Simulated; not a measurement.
# ScAl4F2: one candidate of a structure search, part 3 of 3

The task: take a trial cell of ScAl4F2 to zero force and stress.

DFT PBE, scalar-relativistic, plane waves, PAW. The steps go on from the part before.

### Step 6. Full relaxation

The end of the coarse run is made exact in the group found at a tolerance of 0.06 Å and reduced to its primitive cell.

input.yaml reads:

```yaml
crystal:
  lattice:
    - [6.8279955764, 0.0, 0.0]
    - [0.0, 6.8279955764, 0.0]
    - [0.0, 0.0, 2.6927179659]
  atoms:
    - { symbol: Sc, position: [0.0, 0.0, 0.0] }
    - { symbol: Al, position: [0.293518478, 0.293518478, 0.0] }
    - { symbol: Al, position: [0.706481522, 0.293518478, 0.0] }
    - { symbol: Al, position: [0.706481522, 0.706481522, 0.0] }
    - { symbol: Al, position: [0.293518478, 0.706481522, 0.0] }
    - { symbol: F, position: [0.0, 0.5, 0.5] }
    - { symbol: F, position: [0.5, 0.0, 0.5] }
basis:
  ecutwfc: 420
kpoints:
  mp_grid: { grid: [6, 6, 14] }
hamiltonian:
  xc: pbe
scf:
  occupations: { method: gaussian, width: 0.1 }
output:
  forces: true
  stress: true
  eigenvalues: true
relax:
  adjacent_minimum: "off"
  f_tol: 0.01
  max_steps: 80
  cell: { stress_tol: 0.05 }
```

The run is started by

```bash
dft run input.yaml --threads 1 --pin off --max-ram 2048MiB --backend cpu --events-out ev --progress --plain --runs-dir out
```

Output:

```text
Warning: RAYON_NUM_THREADS=1 ignored (pool sized by the plan → 1); use --threads N
Engine: dft, aarch64-unknown-linux-gnu
Pseudopotentials: kind: paw
Pseudopotential: Sc, paw, valence charge 11, recommended cutoff 420 eV (normal), Sc.paw
Pseudopotential: Al, paw, valence charge 3, recommended cutoff 420 eV (normal), Al.paw
Pseudopotential: F, paw, valence charge 7, recommended cutoff 420 eV (normal), F.paw
Functional definition: PBE
  parameter kappa = 0.804
  parameter beta = 0.06672455060314922
  exchange = pbe_x(kappa = kappa, mu = beta*pi^2/3)
  correlation = pbe_c(beta = beta)
Crystal: 7 atoms, lattice volume = 125.539 Å³
Basis set: ecut = 420 eV, 2485 PW (Γ), exchange–correlation on 96×96×36 points (8 copies of the dense FFT grid, shifted against one another)
Bands: 26, of which v1, the nominal top of the filled ones, is band 19 counted from 1 (18 counted from 0)
Symmetry: 16 space group operations
Space group: P4/mmm (ITA 123), of the structure as read, at distance tolerance 5.0e-5 Å
k-points: 80 of 504
Non-local potential: Sc, projectors of the file, l = 0: 3, l = 1: 2, l = 2: 3, l = 3: 1
Non-local potential: Al, projectors of the file, l = 0: 2, l = 1: 2, l = 2: 1
Non-local potential: F, projectors of the file, l = 0: 2, l = 1: 2, l = 2: 1
PAW form: soft (Blöchl's): semilocal exchange-correlation on the pseudo side does not see the compensation charge
PAW one-centre angular grid: Sc, 590 points (default); XC on 64 Gauss nodes
PAW one-centre angular grid: Al, 110 points (default); XC on 64 Gauss nodes
PAW one-centre angular grid: F, 110 points (default); XC on 64 Gauss nodes
Initial density: superposition of atomic densities (neutral atoms: chi_scale 0, normalization atom), corrected by the library's trained network
Initial wavefunctions: pseudopotential atomic-orbital guess
Functional: x = pbe(κ = 0.804, μ = 0.2195149727645171), c = pbe(β = 0.06672455060314922)
SCF iter   1: F=—  HF=-5898.961536 eV  |F-HF|=—  |Δ(HF+E_count)|=         —  Δρ=4.87e-3  dr2=3.79e-2  ethr=1.77e-3  ⟨swp⟩=6.6  Hψ=10420  notcnv=0
preconditioner: auto → Kerker (q_TF=auto, 2.226 Å⁻¹)  [metal: Δε(μ)=0.003 eV  Ē_g=5.364 eV  σ=0.100 eV  W_gap=0.02  n_scr=20 (ndim 8)  ℏωp=16.6 eV  f_vac=0.000  D(μ)=4.57/eV (n_scr^D=30)]
SCF iter   2: F=—  HF=-5898.958210 eV  |F-HF|=—  |Δ(HF+E_count)|=   3.33e-3  Δρ=2.03e-3  dr2=1.06e-2  ethr=1.02e-4  ⟨swp⟩=1.0  Hψ=2720  notcnv=0
SCF iter   3: F=—  HF=-5898.957043 eV  |F-HF|=—  |Δ(HF+E_count)|=   1.17e-3  Δρ=6.67e-4  dr2=1.76e-3  ethr=2.87e-5  ⟨swp⟩=1.9  Hψ=2360  notcnv=0
SCF iter   4: F=—  HF=-5898.956635 eV  |F-HF|=—  |Δ(HF+E_count)|=   4.08e-4  Δρ=2.01e-4  dr2=9.62e-5  ethr=4.76e-6  ⟨swp⟩=2.0  Hψ=2583  notcnv=0  defer=1
SCF iter   5: F=—  HF=-5898.956672 eV  |F-HF|=—  |Δ(HF+E_count)|=   3.69e-5  Δρ=5.24e-5  dr2=4.57e-6  ethr=2.60e-7  ⟨swp⟩=2.0  Hψ=2960  notcnv=0  defer=1
SCF iter   6: F=—  HF=-5898.956673 eV  |F-HF|=—  |Δ(HF+E_count)|=   5.54e-7  Δρ=1.03e-5  dr2=1.33e-7  ethr=1.23e-8  ⟨swp⟩=2.4  Hψ=2936  notcnv=0  defer=1
SCF iter   7: F=-5898.956673 eV  HF=-5898.956673 eV  |F-HF|=3.20e-9  |Δ(HF+E_count)|=   6.01e-8  Δρ=2.51e-6  dr2=8.41e-9  ethr=2.70e-10  ⟨swp⟩=8.4  Hψ=8687  notcnv=0
SCF 1 converged in 7 iterations: F = -5898.956673 eV  dr2 = 8.41e-9
relax step   1: F+E_penalty+E_count = -5898.95667279 eV  Δ(F+E_penalty+E_count) = +0.000e0 eV  max|allowed force component| = 5.873e-2 eV/Å  Δτ_max = 0.0000 Å  P = +0.030 GPa  Ω = 125.539 Å³  (7 SCF iters, dr2 threshold 1.00e-7 eV, accepted)
Crystal: 7 atoms, lattice volume = 125.891 Å³
Initial density: handed on by an earlier stage of this run
Initial wavefunctions: those handed on with the density
iter 1 solved again at ethr=3.04e-4 eV; its pass at ethr=3.10e-3 eV (dr2=1.13e-1 eV) is discarded
SCF iter   1: F=—  HF=-5898.966342 eV  |F-HF|=—  |Δ(HF+E_count)|=         —  Δρ=3.88e-3  dr2=1.13e-1  ethr=3.04e-4  ⟨swp⟩=1.0  Hψ=9442  notcnv=0
preconditioner: auto → Kerker (q_TF=auto, 2.225 Å⁻¹)  [metal: Δε(μ)=0.015 eV  Ē_g=5.442 eV  σ=0.100 eV  W_gap=0.08  n_scr=20 (ndim 8)  ℏωp=16.5 eV  f_vac=0.000  D(μ)=4.37/eV (n_scr^D=22)]
SCF iter   2: F=—  HF=-5898.958755 eV  |F-HF|=—  |Δ(HF+E_count)|=   7.59e-3  Δρ=2.08e-3  dr2=3.64e-2  ethr=3.04e-4  ⟨swp⟩=1.0  Hψ=2080  notcnv=0
SCF iter   3: F=—  HF=-5898.954923 eV  |F-HF|=—  |Δ(HF+E_count)|=   3.83e-3  Δρ=3.38e-4  dr2=2.33e-4  ethr=9.84e-5  ⟨swp⟩=1.4  Hψ=2125  notcnv=0
SCF iter   4: F=—  HF=-5898.954925 eV  |F-HF|=—  |Δ(HF+E_count)|=   1.39e-6  Δρ=1.74e-4  dr2=2.77e-5  ethr=6.31e-7  ⟨swp⟩=2.4  Hψ=2949  notcnv=0
SCF iter   5: F=—  HF=-5898.954904 eV  |F-HF|=—  |Δ(HF+E_count)|=   2.06e-5  Δρ=4.39e-5  dr2=3.42e-6  ethr=7.50e-8  ⟨swp⟩=2.0  Hψ=2981  notcnv=0
SCF iter   6: F=-5898.954904 eV  HF=-5898.954904 eV  |F-HF|=6.35e-8  |Δ(HF+E_count)|=   3.39e-8  Δρ=1.02e-5  dr2=2.05e-7  ethr=5.83e-10  ⟨swp⟩=4.0  Hψ=9146  notcnv=0
SCF 2 converged in 6 iterations: F = -5898.954904 eV  dr2 = 2.05e-7
relax step   2: F+E_penalty+E_count = -5898.95490394 eV  Δ(F+E_penalty+E_count) = +1.769e-3 eV  max|allowed force component| = 7.595e-2 eV/Å  Δτ_max = 0.0236 Å  P = -0.206 GPa  Ω = 125.891 Å³  energy of the carried Pulay correction = -4.980e-4 eV  (6 SCF iters, dr2 threshold 2.16e-7 eV, rejected (line search))
Crystal: 7 atoms, lattice volume = 125.570 Å³
iter 1 solved again at ethr=1.16e-4 eV; its pass at ethr=3.10e-3 eV (dr2=4.28e-2 eV) is discarded
SCF iter   1: F=—  HF=-5898.962730 eV  |F-HF|=—  |Δ(HF+E_count)|=         —  Δρ=2.46e-3  dr2=4.27e-2  ethr=1.16e-4  ⟨swp⟩=1.0  Hψ=9227  notcnv=0
preconditioner: auto → Kerker (q_TF=auto, 2.226 Å⁻¹)  [metal: Δε(μ)=0.006 eV  Ē_g=5.369 eV  σ=0.100 eV  W_gap=0.04  n_scr=20 (ndim 8)  ℏωp=16.6 eV  f_vac=0.000  D(μ)=4.66/eV (n_scr^D=30)]
SCF iter   2: F=—  HF=-5898.959974 eV  |F-HF|=—  |Δ(HF+E_count)|=   2.76e-3  Δρ=1.30e-3  dr2=1.36e-2  ethr=1.16e-4  ⟨swp⟩=1.0  Hψ=2080  notcnv=0
SCF iter   3: F=—  HF=-5898.958571 eV  |F-HF|=—  |Δ(HF+E_count)|=   1.40e-3  Δρ=2.27e-4  dr2=1.47e-4  ethr=3.68e-5  ⟨swp⟩=1.4  Hψ=2120  notcnv=0
SCF iter   4: F=—  HF=-5898.958562 eV  |F-HF|=—  |Δ(HF+E_count)|=   9.00e-6  Δρ=1.08e-4  dr2=1.33e-5  ethr=3.99e-7  ⟨swp⟩=2.3  Hψ=2817  notcnv=0
SCF iter   5: F=—  HF=-5898.958582 eV  |F-HF|=—  |Δ(HF+E_count)|=   2.00e-5  Δρ=2.99e-5  dr2=1.84e-6  ethr=3.60e-8  ⟨swp⟩=2.0  Hψ=3064  notcnv=0
SCF iter   6: F=—  HF=-5898.958582 eV  |F-HF|=—  |Δ(HF+E_count)|=   2.69e-7  Δρ=7.83e-6  dr2=1.33e-7  ethr=4.97e-9  ⟨swp⟩=2.2  Hψ=2810  notcnv=0
SCF iter   7: F=—  HF=-5898.958582 eV  |F-HF|=—  |Δ(HF+E_count)|=   1.72e-8  Δρ=1.79e-6  dr2=7.11e-9  ethr=3.60e-10  ⟨swp⟩=2.3  Hψ=3230  notcnv=0
SCF iter   8: F=—  HF=-5898.958582 eV  |F-HF|=—  |Δ(HF+E_count)|=  3.09e-10  Δρ=3.93e-7  dr2=4.53e-10  ethr=1.92e-11  ⟨swp⟩=2.6  Hψ=3338  notcnv=0
SCF iter   9: F=-5898.958582 eV  HF=-5898.958582 eV  |F-HF|=1.36e-11  |Δ(HF+E_count)|=  1.09e-11  Δρ=1.12e-7  dr2=3.53e-11  ethr=1.00e-12  ⟨swp⟩=4.0  Hψ=6497  notcnv=0
SCF 3 converged in 9 iterations: F = -5898.958582 eV  dr2 = 3.53e-11
relax step   3: F+E_penalty+E_count = -5898.95858214 eV  Δ(F+E_penalty+E_count) = -1.909e-3 eV  max|allowed force component| = 4.033e-4 eV/Å  Δτ_max = 0.0104 Å  P = -0.030 GPa  Ω = 125.570 Å³  energy of the carried Pulay correction = -4.418e-5 eV  (9 SCF iters, accepted)
Crystal: 7 atoms, lattice volume = 125.519 Å³
iter 1 solved again at ethr=1.44e-7 eV; its pass at ethr=3.10e-3 eV (dr2=5.33e-5 eV) is discarded
SCF iter   1: F=—  HF=-5898.958649 eV  |F-HF|=—  |Δ(HF+E_count)|=         —  Δρ=1.18e-4  dr2=5.39e-5  ethr=1.44e-7  ⟨swp⟩=1.0  Hψ=8912  notcnv=0
preconditioner: auto → Kerker (q_TF=auto, 2.226 Å⁻¹)  [metal: Δε(μ)=0.010 eV  Ē_g=5.406 eV  σ=0.100 eV  W_gap=0.06  n_scr=20 (ndim 8)  ℏωp=16.6 eV  f_vac=0.000  D(μ)=4.46/eV (n_scr^D=30)]
SCF iter   2: F=—  HF=-5898.958669 eV  |F-HF|=—  |Δ(HF+E_count)|=   1.94e-5  Δρ=5.69e-5  dr2=1.72e-5  ethr=1.44e-7  ⟨swp⟩=1.4  Hψ=2138  notcnv=0
SCF iter   3: F=—  HF=-5898.958666 eV  |F-HF|=—  |Δ(HF+E_count)|=   3.17e-6  Δρ=1.40e-5  dr2=7.68e-7  ethr=4.64e-8  ⟨swp⟩=1.2  Hψ=2103  notcnv=0
SCF iter   4: F=—  HF=-5898.958665 eV  |F-HF|=—  |Δ(HF+E_count)|=   9.29e-7  Δρ=6.24e-6  dr2=1.16e-7  ethr=2.08e-9  ⟨swp⟩=2.4  Hψ=2740  notcnv=0
iter 5 did not close the SCF: its close was put off for the readings that it lacked (scf_convergence_deferred on its scf_iter line)
SCF iter   5: F=-5898.958665 eV  HF=-5898.958665 eV  |F-HF|=3.56e-9  |Δ(HF+E_count)|=   2.80e-8  Δρ=2.00e-6  dr2=6.92e-9  ethr=3.15e-10  ⟨swp⟩=2.1  Hψ=3076  notcnv=0
SCF iter   6: F=-5898.958665 eV  HF=-5898.958665 eV  |F-HF|=4.00e-11  |Δ(HF+E_count)|=  2.02e-10  Δρ=5.16e-7  dr2=3.34e-10  ethr=1.87e-11  ⟨swp⟩=2.4  Hψ=6708  notcnv=0
SCF 4 converged in 6 iterations: F = -5898.958665 eV  dr2 = 3.34e-10
relax step   4: F+E_penalty+E_count = -5898.95866458 eV  Δ(F+E_penalty+E_count) = -8.244e-5 eV  max|allowed force component| = 4.553e-4 eV/Å  Δτ_max = 0.0000 Å  P = -0.009 GPa  Ω = 125.519 Å³  energy of the carried Pulay correction = +2.759e-5 eV  (6 SCF iters, dr2 threshold 9.81e-9 eV, accepted)
Initial wavefunctions: pseudopotential atomic-orbital guess (no wavefunctions were taken with the density)
iter 1 solved again at ethr=5.17e-8 eV; its pass at ethr=3.10e-3 eV (dr2=1.91e-5 eV) is discarded
SCF iter   1: F=—  HF=-5898.958599 eV  |F-HF|=—  |Δ(HF+E_count)|=         —  Δρ=1.14e-5  dr2=5.92e-8  ethr=5.17e-8  ⟨swp⟩=3.1  Hψ=15479  notcnv=0
preconditioner: auto → Kerker (q_TF=auto, 2.226 Å⁻¹)  [metal: Δε(μ)=0.010 eV  Ē_g=5.409 eV  σ=0.100 eV  W_gap=0.06  n_scr=20 (ndim 8)  ℏωp=16.6 eV  f_vac=0.000  D(μ)=4.46/eV (n_scr^D=30)]
SCF iter   2: F=—  HF=-5898.958620 eV  |F-HF|=—  |Δ(HF+E_count)|=   2.12e-5  Δρ=5.28e-6  dr2=1.05e-8  ethr=1.60e-10  ⟨swp⟩=3.3  Hψ=4353  notcnv=0
SCF iter   3: F=—  HF=-5898.958620 eV  |F-HF|=—  |Δ(HF+E_count)|=   2.70e-8  Δρ=3.22e-6  dr2=4.07e-9  ethr=2.83e-11  ⟨swp⟩=1.0  Hψ=2080  notcnv=0
SCF iter   4: F=—  HF=-5898.958620 eV  |F-HF|=—  |Δ(HF+E_count)|=   1.62e-8  Δρ=3.58e-7  dr2=1.39e-10  ethr=1.10e-11  ⟨swp⟩=2.2  Hψ=3072  notcnv=0
iter 5 did not close the SCF: its close was put off for the readings that it lacked (scf_convergence_deferred on its scf_iter line)
SCF iter   5: F=-5898.958620 eV  HF=-5898.958620 eV  |F-HF|=4.55e-12  |Δ(HF+E_count)|=  4.46e-11  Δρ=1.39e-7  dr2=2.86e-11  ethr=1.00e-12  ⟨swp⟩=1.0  Hψ=2080  notcnv=0
SCF iter   6: F=-5898.958620 eV  HF=-5898.958620 eV  |F-HF|=0.00e0  |Δ(HF+E_count)|=  1.18e-11  Δρ=4.35e-8  dr2=2.78e-12  ethr=1.00e-12  ⟨swp⟩=2.4  Hψ=5719  notcnv=0
SCF 5 converged in 6 iterations: F = -5898.958620 eV  dr2 = 2.78e-12
relax step   5: F+E_penalty+E_count = -5898.95862017 eV  Δ(F+E_penalty+E_count) = +4.441e-5 eV  max|allowed force component| = 4.543e-4 eV/Å  Δτ_max = 0.0000 Å  P = -0.010 GPa  Ω = 125.519 Å³  stress off target by 2.70e-2 GPa  SCF on the basis re-selected at this cell (its energy is not comparable with the rows above)  (6 SCF iters)
basis re-selected at this cell: Δ(F+E_penalty+E_count) = +4.441e-5 eV, ΔP = -0.001 GPa vs the last step (what re-selecting the basis moved, of the pressure what is left beyond the Pulay correction that the steps carried, after the strain that the cell walked since its last selection, with what the two solves' SCF thresholds leave and, on support functions, any second-order correction that the steps lacked; it is no measure of the basis error at this ecutwfc). This SCF's stress stands 2.70e-2 GPa from its target on what of the cell is left free (relax.cell.stress_tol is 5.00e-2 GPa) and its largest allowed force component is 4.54e-4 eV/Å (relax.f_tol is 1.00e-2 eV/Å): within both
SCF converged after 6 iterations
Free energy (F): -5898.958620 eV
Harris-Foulkes:  -5898.958620 eV  (|F-HF|=0.00e0)
Internal energy: -5898.936340 eV  (E = F + TS)
E sigma→0 (E₀):  -5898.947480 eV
Entropy (-TS):   -0.022280 eV (-3.183 meV/atom)
Fermi energy:    5.962222 eV
--- Per-component energies (eV) ---
  E_band       = -226.306507
  E_kinetic    = 752.383887
  E_local      = -2638.320332  (includes V_loc(G=0)·N_el)
  E_nonlocal   = 276.211715
  E_hartree    = 1043.541199
  E_xc         = -416.810693
  E_vxc        = -441.349407  (∫ρ·V_xc dr)
  E_paw        = -3224.962349  (= ΣΔE_a)
  E_vpaw       = -262.318807  (= ΣTr[D̂ρ^β])
  E_aug_tail   = 0.004051  (compensation charges beyond the density's cutoff)
  E_ewald      = -1690.983819
  E_smearing   = -0.022280  (= −TS)
  E_closure    = 0.000000  (closes the sum)
  Σ components = -5898.958620   (vs F -5898.958620, Δ=0.00e0)
--- Forces (eV/Å), atoms counted from 1 ---
  atom   1  Sc     0.00000000     0.00000000     0.00000000
  atom   2  Al    -0.00045428    -0.00045428     0.00000000
  atom   3  Al     0.00045428    -0.00045428     0.00000000
  atom   4  Al     0.00045428     0.00045428     0.00000000
  atom   5  Al    -0.00045428     0.00045428     0.00000000
  atom   6  F      0.00000000    -0.00000000     0.00000000
  atom   7  F      0.00000000    -0.00000000     0.00000000
  max |Σ_I F_I| component: 3.96e-18 eV/Å
--- Stress (GPa, compression-positive) ---
       -0.001681       0.000000       0.000000
        0.000000      -0.001681       0.000000
        0.000000       0.000000      -0.026958
  P = ⅓ Tr σ = -0.0101 GPa (-0.101 kbar)
--- Band table (eV; the first three rows and the last of 80) ---
  k-point 0: bands = ["-43.5176", "-22.1918", "-22.1918", "-21.5640", "-16.5977", "-16.5863", "-1.9321", "-1.0386", "-1.0386", "1.0011", "1.0011", "1.9087", "2.2106", "3.1788", "3.1833", "3.3522", "3.3522", "4.7801", "5.3876", "5.9889", "5.9889", "7.4515", "7.5667", "9.5392", "9.7862", "9.7862"]
  k-point 1: bands = ["-43.5091", "-22.1848", "-22.1848", "-21.6230", "-16.5812", "-16.5701", "-1.8395", "-0.9544", "-0.9544", "1.0435", "1.0435", "2.0072", "2.3058", "2.9793", "3.0814", "3.3812", "3.3812", "4.9742", "5.5666", "6.0242", "6.0242", "7.5093", "7.6056", "9.5994", "9.5994", "9.6102"]
  k-point 2: bands = ["-43.4852", "-22.1650", "-22.1650", "-21.7861", "-16.5343", "-16.5243", "-1.5663", "-0.7066", "-0.7066", "1.1652", "1.1652", "2.3009", "2.4694", "2.5252", "2.9447", "3.4666", "3.4666", "5.4202", "6.0751", "6.1183", "6.1183", "7.6780", "7.7105", "9.1605", "9.1605", "9.7563"]
  k-point 79: bands = ["-43.3425", "-22.6861", "-22.0476", "-22.0476", "-16.2458", "-16.2458", "0.5722", "0.5722", "1.0667", "1.7367", "1.7394", "2.1279", "2.7305", "4.3232", "4.3232", "4.7991", "4.8163", "5.7203", "5.7203", "6.3259", "6.7067", "6.7067", "6.7129", "7.8431", "8.6604", "9.5198"]
--- Relaxed structure (4 steps of the walk, 3 accepted, 1 SCFs on fresh bases) ---
  F+E_penalty+E_count = -5898.95862017 eV   max|allowed force component| = 4.543e-4 eV/Å   (the final SCF, on the basis selected at the relaxed cell)
  cell:  # Å, volume = 125.5191 Å³
    - [6.832986707448991, 6.565703733340957e-35, 0.0]
    - [9.848555600011436e-35, 6.832986707448991, 0.0]
    - [0.0, 0.0, 2.688368350007679]
  atoms:
    - { symbol: Sc, position: [-1.8111729703892058e-20, -1.8147173401942784e-20, 0.0] }
    - { symbol: Al, position: [0.29459805331473815, 0.29459805331473815, 0.0] }
    - { symbol: Al, position: [0.7054019466852618, 0.29459805331473815, 0.0] }
    - { symbol: Al, position: [0.7054019466852618, 0.7054019466852618, 0.0] }
    - { symbol: Al, position: [0.29459805331473815, 0.7054019466852618, 0.0] }
    - { symbol: F, position: [-1.8111729703892133e-20, 0.5, 0.4999999999999999] }
    - { symbol: F, position: [0.5, -1.8147173401942787e-20, 0.4999999999999999] }
```

Run time: 64 s. Hardware: 1 thread of Arm Neoverse V2, shared host; peak memory 0.51 GiB.

Relaxation path:

| step | E - E(step 1) (eV/cell) | largest force component (eV/Å) | pressure (GPa) | volume (Å³) |
| --- | --- | --- | --- | --- |
| 1 | 0.0000 | 0.0587 | 0.03 | 125.54 |
| 2 | 0.0018 | 0.0759 | -0.21 | 125.89 |
| 3 | -0.0019 | 0.0004 | -0.03 | 125.57 |
| 4 | -0.0020 | 0.0005 | -0.01 | 125.52 |
| 5 | -0.0019 | 0.0005 | -0.01 | 125.52 |

Step 1 is the start. Step 5 repeats the geometry before it on a plane-wave basis chosen anew for that cell, so its energy need not be comparable with the rows above. Step 2 was tried and not accepted.

|  | before | after | change |
| --- | --- | --- | --- |
| a (Å) | 6.828 | 6.833 | +0.1 % |
| b (Å) | 6.828 | 6.833 | +0.1 % |
| c (Å) | 2.693 | 2.688 | -0.2 % |
| volume (Å³/atom) | 17.93 | 17.93 | 0.0 % |
| shortest distance (Å) | 2.693 | 2.688 | -0.2 % |
| space group (0.01 Å) | P4/mmm | P4/mmm | same |

The run keeps the 16 symmetry operations of the start, so it could not have lowered the symmetry.

### Step 7. Results

The summary covers parts 1 to 3. Changes of volume or cell count from the first structure of part 1.

```
                                                              quantity                                                                      value
                                symmetry at the end (tolerance 0.05 Å)                                               space group P4/mmm (No. 123)
                                                     conventional cell  a = 6.833 Å, b = 6.833 Å, c = 2.688 Å, α = 90.00°, β = 90.00°, γ = 90.00°
                                                                volume                                                              17.93 Å³/atom
energy over the elements (uncorrected; H, N, O, F and Cl as molecules)                                                              -0.28 eV/atom
                                                       gap on the mesh                                                               none (metal)
```

What this shows: The space group P4/mmm (No. 123) is kept, and the volume per atom grows by 21.6 % from the first guess. A negative formation energy is needed for stability but isn't enough; other structures and compounds were not set against it here. No finished test with a distortion of lower symmetry is shown, so the end may be a saddle point. Some metallic runs here have no spin polarisation while others do, so their energies compare only roughly. Other magnetic orders were not searched.
